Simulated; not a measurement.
# InSb: a trial structure relaxed, part 2 of 2

Aim: relax InSb from this start, CrB type (Cmcm, No. 63), and see where it ends.

DFT PBE, scalar-relativistic, plane waves, PAW.

## 4. The relaxation

input.yaml

```yaml
crystal:
  lattice:
    - [2.5905308386, -5.7955931218, 0.0]
    - [2.5905308386, 5.7955931218, 0.0]
    - [0.0, 0.0, 4.2372680127]
  atoms:
    - { symbol: In, position: [0.8752889225, 0.1247110775, 0.25] }
    - { symbol: In, position: [0.1247110775, 0.8752889225, 0.75] }
    - { symbol: Sb, position: [0.5898955784, 0.4101044216, 0.25] }
    - { symbol: Sb, position: [0.4101044216, 0.5898955784, 0.75] }
basis:
  ecutwfc: 420
kpoints:
  mp_grid: { grid: [10, 10, 10] }
hamiltonian:
  xc: pbe
scf:
  occupations: { method: gaussian, width: 0.1 }
output:
  forces: true
  stress: true
  eigenvalues: true
relax:
  adjacent_minimum: "off"
  f_tol: 0.01
  max_steps: 80
  cell: { stress_tol: 0.05 }
```

Output:

```text
Warning: RAYON_NUM_THREADS=1 ignored (pool sized by the plan → 1); use --threads N
Engine: dft, x86_64-unknown-linux-gnu
Pseudopotentials: kind: paw
Pseudopotential: In, paw, valence charge 13, recommended cutoff 420 eV (normal), In.paw
Pseudopotential: Sb, paw, valence charge 15, recommended cutoff 420 eV (normal), Sb.paw
Functional definition: PBE
  parameter kappa = 0.804
  parameter beta = 0.06672455060314922
  exchange = pbe_x(kappa = kappa, mu = beta*pi^2/3)
  correlation = pbe_c(beta = beta)
Crystal: 4 atoms, lattice volume = 127.234 Å³
Basis set: ecut = 420 eV, 2509 PW (Γ), exchange–correlation on 90×90×60 points (8 copies of the dense FFT grid, shifted against one another)
Bands: 34, of which v1, the nominal top of the filled ones, is band 28 counted from 1 (27 counted from 0)
Symmetry: 8 space group operations
Space group: Cmcm (ITA 63), of the structure as read, at distance tolerance 5.0e-5 Å
k-points: 186 of 1000
Non-local potential: In, projectors of the file, l = 0: 2, l = 1: 2, l = 2: 2, l = 3: 2
Non-local potential: Sb, projectors of the file, l = 0: 2, l = 1: 2, l = 2: 2, l = 3: 2
PAW form: soft (Blöchl's): semilocal exchange-correlation on the pseudo side does not see the compensation charge
PAW one-centre angular grid: In, 590 points (default); XC on 64 Gauss nodes
PAW one-centre angular grid: Sb, 590 points (default); XC on 64 Gauss nodes
Initial density: superposition of atomic densities (neutral atoms: chi_scale 0, normalization atom), corrected by the library's trained network
Initial wavefunctions: pseudopotential atomic-orbital guess
Functional: x = pbe(κ = 0.804, μ = 0.2195149727645171), c = pbe(β = 0.06672455060314922)
SCF iter   1: F=—  HF=-24164.249918 eV  |F-HF|=—  |Δ(HF+E_count)|=         —  Δρ=1.12e-3  dr2=1.90e-3  ethr=1.77e-3  ⟨swp⟩=7.0  Hψ=26840  notcnv=0
preconditioner: auto → Kerker (q_TF=auto, 2.380 Å⁻¹)  [metal: Δε(μ)=0.017 eV  Ē_g=12.492 eV  σ=0.100 eV  W_gap=0.10  n_scr=26 (ndim 8)  ℏωp=19.8 eV  f_vac=0.008  D(μ)=1.74/eV (n_scr^D=8)]
SCF iter   2: F=—  HF=-24164.246945 eV  |F-HF|=—  |Δ(HF+E_count)|=   2.97e-3  Δρ=7.65e-4  dr2=7.64e-4  ethr=3.38e-6  ⟨swp⟩=2.0  Hψ=13041  notcnv=0
SCF iter   3: F=—  HF=-24164.247122 eV  |F-HF|=—  |Δ(HF+E_count)|=   1.77e-4  Δρ=3.26e-4  dr2=2.05e-4  ethr=1.37e-6  ⟨swp⟩=2.6  Hψ=11394  notcnv=0
SCF iter   4: F=—  HF=-24164.247165 eV  |F-HF|=—  |Δ(HF+E_count)|=   4.22e-5  Δρ=1.76e-4  dr2=3.17e-5  ethr=3.66e-7  ⟨swp⟩=2.0  Hψ=7334  notcnv=0
SCF iter   5: F=—  HF=-24164.247159 eV  |F-HF|=—  |Δ(HF+E_count)|=   5.25e-6  Δρ=4.71e-5  dr2=2.46e-6  ethr=5.66e-8  ⟨swp⟩=2.0  Hψ=9582  notcnv=0
SCF iter   6: F=—  HF=-24164.247159 eV  |F-HF|=—  |Δ(HF+E_count)|=   9.82e-8  Δρ=8.10e-6  dr2=1.38e-7  ethr=4.39e-9  ⟨swp⟩=2.0  Hψ=11330  notcnv=0
SCF iter   7: F=-24164.247159 eV  HF=-24164.247159 eV  |F-HF|=5.17e-9  |Δ(HF+E_count)|=   1.76e-8  Δρ=2.15e-6  dr2=1.70e-8  ethr=1.79e-10  ⟨swp⟩=8.5  Hψ=26312  notcnv=0
SCF 1 converged in 7 iterations: F = -24164.247159 eV  dr2 = 1.70e-8
relax step   1: F+E_penalty+E_count = -24164.24715919 eV  Δ(F+E_penalty+E_count) = +0.000e0 eV  max|allowed force component| = 2.528e-1 eV/Å  Δτ_max = 0.0000 Å  P = -0.156 GPa  Ω = 127.234 Å³  (7 SCF iters, dr2 threshold 1.00e-7 eV, accepted)
Crystal: 4 atoms, lattice volume = 125.263 Å³
Basis set: ecut = 420 eV, 2459 PW (Γ), exchange–correlation on 90×90×60 points (8 copies of the dense FFT grid, shifted against one another)
Initial density: handed on by an earlier stage of this run
Initial wavefunctions: those handed on with the density
iter 1 solved again at ethr=5.17e-6 eV; its pass at ethr=3.10e-3 eV (dr2=2.89e-3 eV) is discarded
SCF iter   1: F=—  HF=-24164.295730 eV  |F-HF|=—  |Δ(HF+E_count)|=         —  Δρ=1.41e-3  dr2=3.07e-3  ethr=5.17e-6  ⟨swp⟩=2.3  Hψ=35966  notcnv=0
preconditioner: auto → Kerker (q_TF=auto, 2.386 Å⁻¹)  [metal: Δε(μ)=0.010 eV  Ē_g=12.518 eV  σ=0.100 eV  W_gap=0.06  n_scr=26 (ndim 8)  ℏωp=19.9 eV  f_vac=0.004  D(μ)=2.08/eV (n_scr^D=8)]
SCF iter   2: F=—  HF=-24164.295352 eV  |F-HF|=—  |Δ(HF+E_count)|=   3.78e-4  Δρ=8.76e-4  dr2=1.34e-3  ethr=5.17e-6  ⟨swp⟩=1.0  Hψ=6324  notcnv=0
SCF iter   3: F=—  HF=-24164.295130 eV  |F-HF|=—  |Δ(HF+E_count)|=   2.21e-4  Δρ=1.58e-4  dr2=1.07e-4  ethr=2.39e-6  ⟨swp⟩=2.0  Hψ=7380  notcnv=0
SCF iter   4: F=—  HF=-24164.295114 eV  |F-HF|=—  |Δ(HF+E_count)|=   1.63e-5  Δρ=7.28e-5  dr2=1.91e-5  ethr=1.90e-7  ⟨swp⟩=2.1  Hψ=7616  notcnv=0
SCF iter   5: F=—  HF=-24164.295114 eV  |F-HF|=—  |Δ(HF+E_count)|=   4.14e-7  Δρ=2.21e-5  dr2=1.33e-6  ethr=3.41e-8  ⟨swp⟩=2.0  Hψ=7628  notcnv=0
SCF iter   6: F=-24164.295115 eV  HF=-24164.295115 eV  |F-HF|=4.97e-8  |Δ(HF+E_count)|=   5.22e-7  Δρ=8.35e-6  dr2=1.24e-7  ethr=7.14e-10  ⟨swp⟩=6.9  Hψ=28103  notcnv=0
SCF 2 converged in 6 iterations: F = -24164.295115 eV  dr2 = 1.24e-7
relax step   2: F+E_penalty+E_count = -24164.29511507 eV  Δ(F+E_penalty+E_count) = -4.796e-2 eV  max|allowed force component| = 8.420e-2 eV/Å  Δτ_max = 0.0478 Å  P = -0.529 GPa  Ω = 125.263 Å³  energy of the carried Pulay correction = +4.111e-4 eV  (6 SCF iters, dr2 threshold 4.00e-7 eV, accepted)
Crystal: 4 atoms, lattice volume = 117.999 Å³
Basis set: ecut = 420 eV, 2327 PW (Γ), exchange–correlation on 90×90×60 points (8 copies of the dense FFT grid, shifted against one another)
iter 1 solved again at ethr=2.84e-5 eV; its pass at ethr=3.10e-3 eV (dr2=1.59e-2 eV) is discarded
SCF iter   1: F=—  HF=-24164.323436 eV  |F-HF|=—  |Δ(HF+E_count)|=         —  Δρ=2.86e-3  dr2=1.60e-2  ethr=2.84e-5  ⟨swp⟩=1.7  Hψ=36761  notcnv=0
preconditioner: auto → Kerker (q_TF=auto, 2.410 Å⁻¹)  [metal: Δε(μ)=0.016 eV  Ē_g=12.694 eV  σ=0.100 eV  W_gap=0.09  n_scr=26 (ndim 8)  ℏωp=20.5 eV  f_vac=0.000  D(μ)=2.31/eV (n_scr^D=8)]
SCF iter   2: F=—  HF=-24164.321386 eV  |F-HF|=—  |Δ(HF+E_count)|=   2.05e-3  Δρ=1.74e-3  dr2=6.90e-3  ethr=2.84e-5  ⟨swp⟩=1.0  Hψ=6324  notcnv=0
SCF iter   3: F=—  HF=-24164.320180 eV  |F-HF|=—  |Δ(HF+E_count)|=   1.21e-3  Δρ=3.65e-4  dr2=5.61e-4  ethr=1.23e-5  ⟨swp⟩=2.2  Hψ=7688  notcnv=0
SCF iter   4: F=—  HF=-24164.320090 eV  |F-HF|=—  |Δ(HF+E_count)|=   8.91e-5  Δρ=1.44e-4  dr2=6.08e-5  ethr=1.00e-6  ⟨swp⟩=2.0  Hψ=7350  notcnv=0
SCF iter   5: F=—  HF=-24164.320092 eV  |F-HF|=—  |Δ(HF+E_count)|=   1.57e-6  Δρ=4.93e-5  dr2=4.58e-6  ethr=1.09e-7  ⟨swp⟩=2.0  Hψ=7699  notcnv=0
SCF iter   6: F=—  HF=-24164.320094 eV  |F-HF|=—  |Δ(HF+E_count)|=   1.85e-6  Δρ=1.72e-5  dr2=4.94e-7  ethr=8.19e-9  ⟨swp⟩=2.1  Hψ=9564  notcnv=0
SCF iter   7: F=-24164.320094 eV  HF=-24164.320094 eV  |F-HF|=1.25e-8  |Δ(HF+E_count)|=   1.76e-7  Δρ=5.72e-6  dr2=5.42e-8  ethr=7.14e-10  ⟨swp⟩=6.7  Hψ=26922  notcnv=0
SCF 3 converged in 7 iterations: F = -24164.320094 eV  dr2 = 5.42e-8
relax step   3: F+E_penalty+E_count = -24164.32009398 eV  Δ(F+E_penalty+E_count) = -2.498e-2 eV  max|allowed force component| = 7.735e-2 eV/Å  Δτ_max = 0.0552 Å  P = +0.647 GPa  Ω = 117.999 Å³  energy of the carried Pulay correction = +2.013e-3 eV  (7 SCF iters, dr2 threshold 4.00e-7 eV, accepted)
[... from here on, the SCF cycles and remarks between the steps are left out ...]
relax step   4: F+E_penalty+E_count = -24164.33494461 eV  Δ(F+E_penalty+E_count) = -1.485e-2 eV  max|allowed force component| = 2.978e-2 eV/Å  Δτ_max = 0.0725 Å  P = +0.175 GPa  Ω = 120.020 Å³  energy of the carried Pulay correction = +1.553e-3 eV  (6 SCF iters, dr2 threshold 4.00e-7 eV, accepted)
relax step   5: F+E_penalty+E_count = -24164.36756248 eV  Δ(F+E_penalty+E_count) = -3.262e-2 eV  max|allowed force component| = 5.813e-2 eV/Å  Δτ_max = 0.1177 Å  P = -0.268 GPa  Ω = 122.009 Å³  energy of the carried Pulay correction = +1.111e-3 eV  (7 SCF iters, dr2 threshold 4.00e-7 eV, accepted)
relax step   6: F+E_penalty+E_count = -24164.42950851 eV  Δ(F+E_penalty+E_count) = -6.195e-2 eV  max|allowed force component| = 7.522e-2 eV/Å  Δτ_max = 0.1474 Å  P = -0.326 GPa  Ω = 121.744 Å³  energy of the carried Pulay correction = +1.169e-3 eV  (7 SCF iters, dr2 threshold 4.00e-7 eV, accepted)
relax step   7: F+E_penalty+E_count = -24164.47494556 eV  Δ(F+E_penalty+E_count) = -4.544e-2 eV  max|allowed force component| = 5.726e-2 eV/Å  Δτ_max = 0.0652 Å  P = -0.391 GPa  Ω = 119.500 Å³  energy of the carried Pulay correction = +1.670e-3 eV  (7 SCF iters, dr2 threshold 4.00e-7 eV, accepted)
relax step   8: F+E_penalty+E_count = -24164.46402256 eV  Δ(F+E_penalty+E_count) = +1.092e-2 eV  max|allowed force component| = 8.689e-2 eV/Å  Δτ_max = 0.0851 Å  P = +1.255 GPa  Ω = 114.751 Å³  energy of the carried Pulay correction = +2.777e-3 eV  (7 SCF iters, dr2 threshold 4.00e-7 eV, rejected (line search))
relax step   9: F+E_penalty+E_count = -24164.48662461 eV  Δ(F+E_penalty+E_count) = -1.168e-2 eV  max|allowed force component| = 2.967e-2 eV/Å  Δτ_max = 0.0297 Å  P = -0.266 GPa  Ω = 118.444 Å³  energy of the carried Pulay correction = +1.911e-3 eV  (10 SCF iters, accepted)
relax step  10: F+E_penalty+E_count = -24164.48653108 eV  Δ(F+E_penalty+E_count) = +9.353e-5 eV  max|allowed force component| = 2.158e-2 eV/Å  Δτ_max = 0.0244 Å  P = +0.349 GPa  Ω = 116.486 Å³  energy of the carried Pulay correction = +2.365e-3 eV  (6 SCF iters, dr2 threshold 4.00e-7 eV, rejected (line search))
relax step  11: F+E_penalty+E_count = -24164.48865811 eV  Δ(F+E_penalty+E_count) = -2.033e-3 eV  max|allowed force component| = 4.598e-2 eV/Å  Δτ_max = 0.0215 Å  P = +0.026 GPa  Ω = 117.505 Å³  energy of the carried Pulay correction = +2.127e-3 eV  (11 SCF iters, accepted)
relax step  12: F+E_penalty+E_count = -24164.48966835 eV  Δ(F+E_penalty+E_count) = -1.010e-3 eV  max|allowed force component| = 2.385e-3 eV/Å  Δτ_max = 0.0229 Å  P = -0.033 GPa  Ω = 117.584 Å³  energy of the carried Pulay correction = +2.109e-3 eV  (6 SCF iters, dr2 threshold 1.32e-7 eV, accepted)
relax step  13: F+E_penalty+E_count = -24164.48973939 eV  Δ(F+E_penalty+E_count) = -7.105e-5 eV  max|allowed force component| = 1.517e-3 eV/Å  Δτ_max = 0.0024 Å  P = +0.017 GPa  Ω = 117.470 Å³  energy of the carried Pulay correction = +2.135e-3 eV  (5 SCF iters, dr2 threshold 1.07e-8 eV, accepted)
relax step  14: F+E_penalty+E_count = -24164.49320523 eV  Δ(F+E_penalty+E_count) = -3.466e-3 eV  max|allowed force component| = 1.772e-3 eV/Å  Δτ_max = 0.0000 Å  P = +0.098 GPa  Ω = 117.470 Å³  stress off target by 2.88e-1 GPa  SCF on the basis re-selected at this cell (its energy is not comparable with the rows above)  (6 SCF iters)
relax step  15: F+E_penalty+E_count = -24164.49362128 eV  Δ(F+E_penalty+E_count) = -4.160e-4 eV  max|allowed force component| = 4.132e-3 eV/Å  Δτ_max = 0.0061 Å  P = +0.058 GPa  Ω = 117.610 Å³  energy of the carried Pulay correction = -3.115e-5 eV  (5 SCF iters, dr2 threshold 2.07e-7 eV, accepted)
relax step  16: F+E_penalty+E_count = -24164.49372095 eV  Δ(F+E_penalty+E_count) = -9.967e-5 eV  max|allowed force component| = 1.977e-3 eV/Å  Δτ_max = 0.0022 Å  P = +0.005 GPa  Ω = 117.707 Å³  energy of the carried Pulay correction = -5.315e-5 eV  (5 SCF iters, dr2 threshold 4.73e-8 eV, accepted)
iter 1 solved again at ethr=5.19e-7 eV; its pass at ethr=3.10e-3 eV (dr2=2.91e-4 eV) is discarded
SCF iter   1: F=—  HF=-24164.493773 eV  |F-HF|=—  |Δ(HF+E_count)|=         —  Δρ=8.02e-6  dr2=1.58e-8  ethr=5.19e-7  ⟨swp⟩=3.0  Hψ=43468  notcnv=0
eigensolver tolerance schedule: the retry pair's looser diagonalisation over-reported the residual by 18404.48 of it (diagonalisation noise at an unbounded share of the residual, at the tolerance the schedule requests for it); recorded, not acted on — ethr = c·dr2/N_el stays at c = 1.0e-1
preconditioner: auto → Kerker (q_TF=auto, 2.411 Å⁻¹)  [metal: Δε(μ)=0.015 eV  Ē_g=12.852 eV  σ=0.100 eV  W_gap=0.08  n_scr=26 (ndim 8)  ℏωp=20.5 eV  f_vac=0.000  D(μ)=1.94/eV (n_scr^D=8)]
SCF iter   2: F=—  HF=-24164.493773 eV  |F-HF|=—  |Δ(HF+E_count)|=   5.29e-7  Δρ=4.04e-6  dr2=6.09e-9  ethr=2.82e-11  ⟨swp⟩=3.2  Hψ=16371  notcnv=0
SCF iter   3: F=—  HF=-24164.493773 eV  |F-HF|=—  |Δ(HF+E_count)|=   3.58e-8  Δρ=1.86e-6  dr2=2.64e-9  ethr=1.09e-11  ⟨swp⟩=1.0  Hψ=6333  notcnv=0
SCF iter   4: F=—  HF=-24164.493773 eV  |F-HF|=—  |Δ(HF+E_count)|=   7.35e-9  Δρ=3.79e-7  dr2=5.30e-10  ethr=4.71e-12  ⟨swp⟩=2.0  Hψ=7470  notcnv=0
SCF iter   5: F=-24164.493773 eV  HF=-24164.493773 eV  |F-HF|=1.09e-11  |Δ(HF+E_count)|=  2.33e-10  Δρ=7.95e-8  dr2=2.77e-11  ethr=1.00e-12  ⟨swp⟩=3.7  Hψ=24741  notcnv=0
SCF 17 converged in 5 iterations: F = -24164.493773 eV  dr2 = 2.77e-11
relax step  17: F+E_penalty+E_count = -24164.49377273 eV  Δ(F+E_penalty+E_count) = -5.178e-5 eV  max|allowed force component| = 1.979e-3 eV/Å  Δτ_max = 0.0000 Å  P = +0.005 GPa  Ω = 117.707 Å³  stress off target by 1.08e-2 GPa  SCF on the basis re-selected at this cell (its energy is not comparable with the rows above)  (5 SCF iters)
basis re-selected at this cell: Δ(F+E_penalty+E_count) = -5.178e-5 eV, ΔP = -0.000 GPa vs the last step (what re-selecting the basis moved, of the pressure what is left beyond the Pulay correction that the steps carried, after the strain that the cell walked since its last selection, with what the two solves' SCF thresholds leave and, on support functions, any second-order correction that the steps lacked; it is no measure of the basis error at this ecutwfc). This SCF's stress stands 1.08e-2 GPa from its target on what of the cell is left free (relax.cell.stress_tol is 5.00e-2 GPa) and its largest allowed force component is 1.98e-3 eV/Å (relax.f_tol is 1.00e-2 eV/Å): within both
SCF converged after 5 iterations
Free energy (F): -24164.493773 eV
Harris-Foulkes:  -24164.493773 eV  (|F-HF|=1.09e-11)
Internal energy: -24164.484048 eV  (E = F + TS)
E sigma→0 (E₀):  -24164.488911 eV
Entropy (-TS):   -0.009724 eV (-2.431 meV/atom)
Fermi energy:    9.297470 eV
--- Per-component energies (eV) ---
  E_band       = -416.929861
  E_kinetic    = 895.464032
  E_local      = -5506.491389  (includes V_loc(G=0)·N_el)
  E_nonlocal   = 1456.661738
  E_hartree    = 2358.300667
  E_xc         = -707.519213
  E_vxc        = -390.756389  (∫ρ·V_xc dr)
  E_paw        = -17456.043269  (= ΣΔE_a)
  E_vpaw       = -1588.409319  (= ΣTr[D̂ρ^β])
  E_aug_tail   = 0.000048  (compensation charges beyond the density's cutoff)
  E_ewald      = -5204.856662
  E_smearing   = -0.009724  (= −TS)
  E_closure    = 0.000000  (closes the sum)
  Σ components = -24164.493773   (vs F -24164.493773, Δ=0.00e0)
--- Forces (eV/Å), atoms counted from 1 ---
  atom   1  In     0.00000000     0.00112201    -0.00000000
  atom   2  In    -0.00000000    -0.00112201     0.00000000
  atom   3  Sb    -0.00000000    -0.00197946     0.00000000
  atom   4  Sb     0.00000000     0.00197946    -0.00000000
  max |Σ_I F_I| component: 2.78e-17 eV/Å
--- Stress (GPa, compression-positive) ---
        0.010838      -0.000000      -0.000000
       -0.000000      -0.003409      -0.000000
       -0.000000      -0.000000       0.006236
  P = ⅓ Tr σ = 0.0046 GPa (0.046 kbar)
--- Band table (eV; the first three rows and the last of 186) ---
  k-point 0: bands = ["-19.5603", "-19.5492", "-19.5348", "-19.5232", "-19.5223", "-19.5195", "-19.5152", "-19.5109", "-19.5065", "-19.5023", "-5.2916", "-5.2191", "-5.2079", "-5.2051", "-5.2041", "-5.1720", "-5.1585", "-5.1397", "-5.1330", "-5.1328", "-1.7721", "0.4346", "3.5745", "7.0543", "7.6538", "8.0584", "8.0596", "8.8538", "9.8166", "10.4258", "12.1833", "13.2704", "13.5638", "14.7879"]
  k-point 1: bands = ["-19.5602", "-19.5477", "-19.5355", "-19.5234", "-19.5225", "-19.5195", "-19.5151", "-19.5110", "-19.5065", "-19.5022", "-5.2864", "-5.2171", "-5.2139", "-5.2062", "-5.2012", "-5.1699", "-5.1609", "-5.1413", "-5.1348", "-5.1295", "-1.6911", "0.4787", "3.6605", "6.0879", "8.1482", "8.1503", "8.1597", "8.4396", "10.1905", "10.2147", "12.3746", "13.0079", "14.0500", "14.5760"]
  k-point 2: bands = ["-19.5595", "-19.5436", "-19.5377", "-19.5238", "-19.5232", "-19.5197", "-19.5147", "-19.5111", "-19.5063", "-19.5020", "-5.2734", "-5.2268", "-5.2116", "-5.2110", "-5.1916", "-5.1747", "-5.1606", "-5.1434", "-5.1377", "-5.1237", "-1.4508", "0.5845", "3.9092", "4.9442", "7.0285", "8.4154", "8.4548", "8.7578", "9.8743", "10.6932", "12.7642", "13.1970", "13.8454", "14.7706"]
  k-point 185: bands = ["-19.5507", "-19.5507", "-19.5270", "-19.5270", "-19.5247", "-19.5247", "-19.5127", "-19.5127", "-19.5030", "-19.5030", "-5.2413", "-5.2413", "-5.2223", "-5.2223", "-5.1846", "-5.1846", "-5.1401", "-5.1401", "-5.1291", "-5.1291", "0.1487", "0.1487", "3.0026", "3.0026", "8.7195", "8.7195", "9.4684", "9.4684", "9.9190", "9.9190", "11.5317", "11.5317", "12.4730", "12.4730"]
--- Relaxed structure (15 steps of the walk, 13 accepted, 2 SCFs on fresh bases) ---
  F+E_penalty+E_count = -24164.49377273 eV   max|allowed force component| = 1.979e-3 eV/Å   (the final SCF, on the basis selected at the relaxed cell)
  cell:  # Å, volume = 117.7070 Å³
    - [2.146086502311115, -6.654626362662785, 0.0]
    - [2.146086502311115, 6.654626362662785, 0.0]
    - [0.0, 0.0, 4.120989383858876]
  atoms:
    - { symbol: In, position: [0.8324420765721645, 0.16755792342783538, 0.25] }
    - { symbol: In, position: [0.16755792342783538, 0.8324420765721645, 0.75] }
    - { symbol: Sb, position: [0.598573080578008, 0.401426919421992, 0.25] }
    - { symbol: Sb, position: [0.401426919421992, 0.598573080578008, 0.75] }
```

Run time: 11 min. Hardware: 1 thread of an x86-64 CPU, shared host; peak memory 0.89 GiB.

The steps of the relaxation:

| step | E - E(step 1) (eV/cell) | largest force component (eV/Å) | pressure (GPa) | volume (Å³) |
| --- | --- | --- | --- | --- |
| 1 | 0.0000 | 0.2528 | -0.16 | 127.23 |
| 2 | -0.0480 | 0.0842 | -0.53 | 125.26 |
| 3 | -0.0729 | 0.0773 | 0.65 | 118.00 |
| 4 | -0.0878 | 0.0298 | 0.17 | 120.02 |
| 5 | -0.1204 | 0.0581 | -0.27 | 122.01 |
| 6 | -0.1823 | 0.0752 | -0.33 | 121.74 |
| 7 | -0.2278 | 0.0573 | -0.39 | 119.50 |
| 8 | -0.2169 | 0.0869 | 1.26 | 114.75 |
| 9 | -0.2395 | 0.0297 | -0.27 | 118.44 |
| 10 | -0.2394 | 0.0216 | 0.35 | 116.49 |
| 11 | -0.2415 | 0.0460 | 0.03 | 117.51 |
| 12 | -0.2425 | 0.0024 | -0.03 | 117.58 |
| 13 | -0.2426 | 0.0015 | 0.02 | 117.47 |
| 14 | -0.2460 | 0.0018 | 0.10 | 117.47 |
| 15 | -0.2465 | 0.0041 | 0.06 | 117.61 |
| 16 | -0.2466 | 0.0020 | 0.00 | 117.71 |
| 17 | -0.2466 | 0.0020 | 0.00 | 117.71 |

Step 1 is the start. Steps 14, 17 each repeat the geometry before them on a plane-wave basis chosen anew, so the energy can jump there without any move. The walk judges its steps with a correction for the finite basis (Pulay term) that this column leaves out, so accepted steps can climb here and lower ones be refused.

Lengths and angles in the start's conventional setting:

|  | before | after | change |
| --- | --- | --- | --- |
| a (Å) | 5.181 | 4.292 | -17.2 % |
| b (Å) | 11.591 | 13.309 | +14.8 % |
| c (Å) | 4.237 | 4.121 | -2.7 % |
| volume (Å³/atom) | 31.81 | 29.43 | -7.5 % |
| shortest distance (Å) | 2.972 | 3.113 | +4.7 % |
| space group (0.01 Å) | Cmcm | Cmcm | same |

Forces and stress were held to the start's 8 operations: a distortion of lower symmetry was not tested.

## 5. Relaxation repeated from the new cell

input.yaml

```yaml
crystal:
  lattice:
    - [2.1460865023, -6.6546263627, 0.0]
    - [2.1460865023, 6.6546263627, 0.0]
    - [0.0, 0.0, 4.1209893839]
  atoms:
    - { symbol: In, position: [0.8324420766, 0.1675579234, 0.25] }
    - { symbol: In, position: [0.1675579234, 0.8324420766, 0.75] }
    - { symbol: Sb, position: [0.5985730806, 0.4014269194, 0.25] }
    - { symbol: Sb, position: [0.4014269194, 0.5985730806, 0.75] }
basis:
  ecutwfc: 420
kpoints:
  mp_grid: { grid: [10, 10, 10] }
hamiltonian:
  xc: pbe
scf:
  occupations: { method: gaussian, width: 0.1 }
output:
  forces: true
  stress: true
  eigenvalues: true
relax:
  adjacent_minimum: "off"
  f_tol: 0.01
  max_steps: 80
  cell: { stress_tol: 0.05 }
```

Output, cut to the lines that bear on the results:

```text
Warning: RAYON_NUM_THREADS=1 ignored (pool sized by the plan → 1); use --threads N
[...]
[... 4 set-up lines as earlier in the session ...]
[...]
Crystal: 4 atoms, lattice volume = 117.707 Å³
[...]
  cell:  # Å, volume = 117.7070 Å³
    - [2.1460865023, -6.6546263627, 0.0]
    - [2.1460865023, 6.6546263627, 0.0]
    - [0.0, 0.0, 4.1209893839]
  atoms:
    - { symbol: In, position: [0.8324420766, 0.16755792339999998, 0.24999999999999997] }
    - { symbol: In, position: [0.16755792339999998, 0.8324420766, 0.7499999999999999] }
    - { symbol: Sb, position: [0.5985730806, 0.4014269194, 0.24999999999999997] }
    - { symbol: Sb, position: [0.4014269194, 0.5985730806, 0.7499999999999999] }
```

Wall time 73 s (1 thread of an x86-64 CPU, shared host); peak memory 0.83 GiB.

Step by step:

```csv
step,energy from step 1 (eV/cell),largest force component (eV/Å),pressure (GPa),volume (Å³)
1,0.0000,0.0020,0.00,117.71
2,0.0000,0.0020,0.00,117.71
```

Step 1 is the start. Step 2 repeats the geometry before it on a plane-wave basis chosen anew for that cell, so its energy need not be comparable with the rows above.

Lengths and angles in the start's conventional setting:

|  | before | after | change |
| --- | --- | --- | --- |
| a (Å) | 4.292 | 4.292 | 0.0 % |
| b (Å) | 13.309 | 13.309 | 0.0 % |
| c (Å) | 4.121 | 4.121 | 0.0 % |
| volume (Å³/atom) | 29.43 | 29.43 | 0.0 % |
| shortest distance (Å) | 3.113 | 3.113 | 0.0 % |
| space group (0.01 Å) | Cmcm | Cmcm | same |

The run keeps the 8 symmetry operations of the start, so it could not have lowered the symmetry.

## 6. Results

What follows sums up all 2 parts. Changes of volume or cell count from the first structure of part 1.

Formation energies count from the elements, computed with the same settings in runs not shown here.

```
                          quantity                                                                       value
               cell (conventional)  a = 4.292 Å, b = 13.309 Å, c = 4.121 Å, α = 90.00°, β = 90.00°, γ = 90.00°
                       space group                                                               Cmcm (No. 63)
                            volume                                                               29.43 Å³/atom
                   gap on the mesh                                                                none (metal)
formation energy from the elements                                                              +0.044 eV/atom
```

**Reading.** The space group stayed Cmcm, and from the first guess the volume went from 36.19 to 29.43 Å³/atom. The formation energy of +0.04 eV/atom is positive, so the elements lie lower than this structure; another structure of the compound can lie lower. Spin-orbit coupling is left out for Sb.
